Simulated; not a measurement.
# CdTe: one crystal by all-electron and frozen-core methods

Aim: solve CdTe at one geometry with LAPW, all electrons, PAW on the default files and all-electron PAW on datasets made for the crystal, and see where they agree.

Method: DFT PBE, scalar-relativistic.

**1. The starting structure**

The structure is hexagonal, space group P6_3mc (No. 186). The conventional cell has a = 4.633 Å, b = 4.633 Å, c = 7.602 Å, α = 90.00°, β = 90.00°, γ = 120.00°. Cd (site symmetry 3m) has 4 Te at 2.84 to 2.85 Å as nearest neighbours. Te (site symmetry 3m) has 4 Cd at 2.84 to 2.85 Å as nearest neighbours.

Structure file:

```
CELL_PARAMETERS angstrom
4.63327 0.00000 0.00000
-2.31663 4.01253 0.00000
0.00000 0.00000 7.60243
ATOMIC_POSITIONS crystal
Cd 0.33333 0.66667 0.00036
Cd 0.66667 0.33333 0.50036
Te 0.33333 0.66667 0.37464
Te 0.66667 0.33333 0.87464
```

The cell is one relaxed in the Materials Project, used as it stands.

Atoms are numbered in the order of the input: Cd1, Cd2, Te3, Te4.

**2. LAPW, all electrons**

File input.yaml:

```yaml
crystal:
  lattice:
    - [4.6332671542, 0.0, 0.0]
    - [-2.3166335771, 4.012527058, 0.0]
    - [0.0, 0.0, 7.60243218]
  atoms:
    - { symbol: Cd, position: [0.3333333333, 0.6666666667, 0.00036456] }
    - { symbol: Cd, position: [0.6666666667, 0.3333333333, 0.50036456] }
    - { symbol: Te, position: [0.3333333333, 0.6666666667, 0.37463544] }
    - { symbol: Te, position: [0.6666666667, 0.3333333333, 0.87463544] }
kpoints:
  mp_grid: { grid: [8, 8, 4] }
  band_path:
    path:
      - [0.0, 0.0, 0.0]
      - [0.5, 0.0, 0.0]
      - [0.3333333333, 0.3333333333, 0.0]
      - [0.0, 0.0, 0.0]
      - [0.0, 0.0, 0.5]
      - [0.5, 0.0, 0.5]
      - [0.3333333333, 0.3333333333, 0.5]
      - [0.0, 0.0, 0.5]
      - [0.5, 0.0, 0.5]
    npoints: 14
scf:
  occupations: { method: fermi_dirac, width: 0.01 }
hamiltonian:
  xc: pbe
  pseudopotentials: { kind: all_electron, lapw: { basis_error: 0.0005 } }
output:
  forces: true
  stress: true
  eigenvalues: true
  fatbands: true
  populations: true
  dos: { projected: true, de: 0.2, e_range: [-14, 8] }
```

On the command line:

```bash
> dft run input.yaml --threads 1 --pin off --max-ram 4096MiB --backend cpu --events-out ev --progress --plain --runs-dir out
```

Standard output, shortened:

```text
Cd: projections on atomic orbitals take those of the free atom 1s2 2s2 2p6 3s2 3p6 3d10 4s2 4p6 4d10 5s2, of charge +0.00 (hamiltonian.pseudopotentials.projection_atoms)
Te: projections on atomic orbitals take those of the free atom 1s2 2s2 2p6 3s2 3p6 3d10 4s2 4p6 4d10 5s2 5p4, of charge +0.00 (hamiltonian.pseudopotentials.projection_atoms)
LAPW: plane waves up to 8.330 Å⁻¹, error target 5.0e-4 eV per atom; small_component_spin mean_spin; Cd in spheres of 1.431 Å, 20 of its electrons in bands, Dirac shells []; Te in spheres of 1.410 Å, 24 of its electrons in bands, Dirac shells []
[...]
Pseudopotentials: kind: all_electron
Pseudopotential: Cd, LAPW, valence charge 20, Koelling and Harmon's equation, gaussian nucleus
Pseudopotential: Te, LAPW, valence charge 24, Koelling and Harmon's equation, gaussian nucleus
Functional definition: PBE
[...]
Crystal: 4 atoms, lattice volume = 141.338 Å³
Basis set: ecut = 264.39772809069007 eV, 1389 PW (Γ), exchange–correlation at level 2
Bands: 53, of which v1, the nominal top of the filled ones, is band 44 counted from 1 (43 counted from 0)
Symmetry: 12 space group operations
Space group: P63mc (ITA 186), of the structure as read, at distance tolerance 5.2e-5 Å
k-points: 30 of 256 (time reversal used)
[...]
SCF iter   1: F=—  HF=-674241.915044 eV  |F-HF|=—  |Δ(HF+E_count)|=         —  Δρ=1.98e-2  dr2=1.19e0  ethr=1.35e-3  ⟨swp⟩=2.0  Hψ=10205  notcnv=0
[...]
the basis was enlarged: its passes take 170.9 KiB over the memory plan, 1 of 1 planned eigensolver slots
[...]
SCF iter   9: F=-674241.446031 eV  HF=-674241.446031 eV  |F-HF|=4.94e-8  |Δ(HF+E_count)|=   1.55e-6  Δρ=3.92e-6  dr2=3.73e-8  ethr=9.49e-10  ⟨swp⟩=3.0  Hψ=4904  notcnv=0
[...]
NSCF: frozen V_eff on 113 k-points
SCF converged after 9 iterations
Free energy (F): -674241.446031 eV
[...]
E sigma→0 (E₀):  -674241.446031 eV
Fermi energy:    8.619946 eV
[...]
--- Forces (eV/Å), atoms counted from 1 ---
  atom   1  Cd    -0.00000000     0.00000000    -0.00075329
  atom   2  Cd     0.00000000    -0.00000000    -0.00075329
  atom   3  Te     0.00000000     0.00000000     0.00074649
  atom   4  Te     0.00000000    -0.00000000     0.00074649
[...]
--- Stress (GPa, compression-positive) ---
        0.978787       0.000000      -0.000000
       -0.000000       0.978787       0.000000
       -0.000000       0.000000       0.984195
  P = ⅓ Tr σ = 0.9806 GPa (9.806 kbar)
--- Band table (eV; the first three rows and the last of 30) ---
[...]
--- Löwdin populations: 4 sites ---
  site symbol       q [e]
     0     Cd     46.8555
     1     Cd     46.8555
     2     Te     52.9370
     3     Te     52.9370
  spilling = 0.002075 (of n_electrons = 200.000000)
```

Wall time 2.7 min (1 thread of Intel Xeon Platinum 8488C (Sapphire Rapids), shared host); peak memory 0.62 GiB.

Read from it: pressure 0.98 GPa; gap 0.69 eV, direct at Γ.

Levels at the path's labelled points, in eV from the valence-band top:

```
point  band 41  band 42  band 43  band 44  band 45  band 46  band 47
    Γ    -0.74    -0.07     0.00     0.00     0.69     1.63     4.57
    M    -2.55    -1.74    -1.33    -0.73     2.48     2.63     4.12
    K    -2.84    -1.83    -1.83    -1.65     3.44     4.04     4.04
    Γ    -0.74    -0.07     0.00     0.00     0.69     1.63     4.57
    A    -0.40    -0.40    -0.40    -0.40     1.98     1.98     5.01
    L    -1.35    -1.35    -1.29    -1.29     2.26     2.26     3.86
    H    -2.32    -2.32    -1.09    -1.09     2.87     2.87     5.06
    A    -0.40    -0.40    -0.40    -0.40     1.98     1.98     5.01
    L    -1.35    -1.35    -1.29    -1.29     2.26     2.26     3.86
```

States per cell, counted by energy window (eV from the valence-band top, on a grid of 0.20 eV):

```
from  to  total  Cd 4d  Te 5p  Cd 5s
 -10  -9   0.00   0.00   0.00   0.00
  -9  -8  12.48  12.18   0.27   0.01
  -8  -7   7.52   7.03   0.05   0.06
  -7  -6   0.00   0.00   0.00   0.00
  -6  -5   0.00   0.00   0.00   0.00
  -5  -4   1.35   0.01   0.79   0.52
  -4  -3   2.03   0.05   1.19   0.64
  -3  -2   1.90   0.04   1.60   0.14
  -2  -1   4.74   0.12   4.31   0.08
  -1   0   1.98   0.07   1.83   0.00
   0   1   0.00   0.00   0.00   0.00
   1   2   0.12   0.00   0.03   0.06
   2   3   3.02   0.01   0.88   1.26
   3   4   1.01   0.00   0.29   0.35
   4   5   3.81   0.00   0.27   0.22
```

(Part 1 of 2 ends here.)
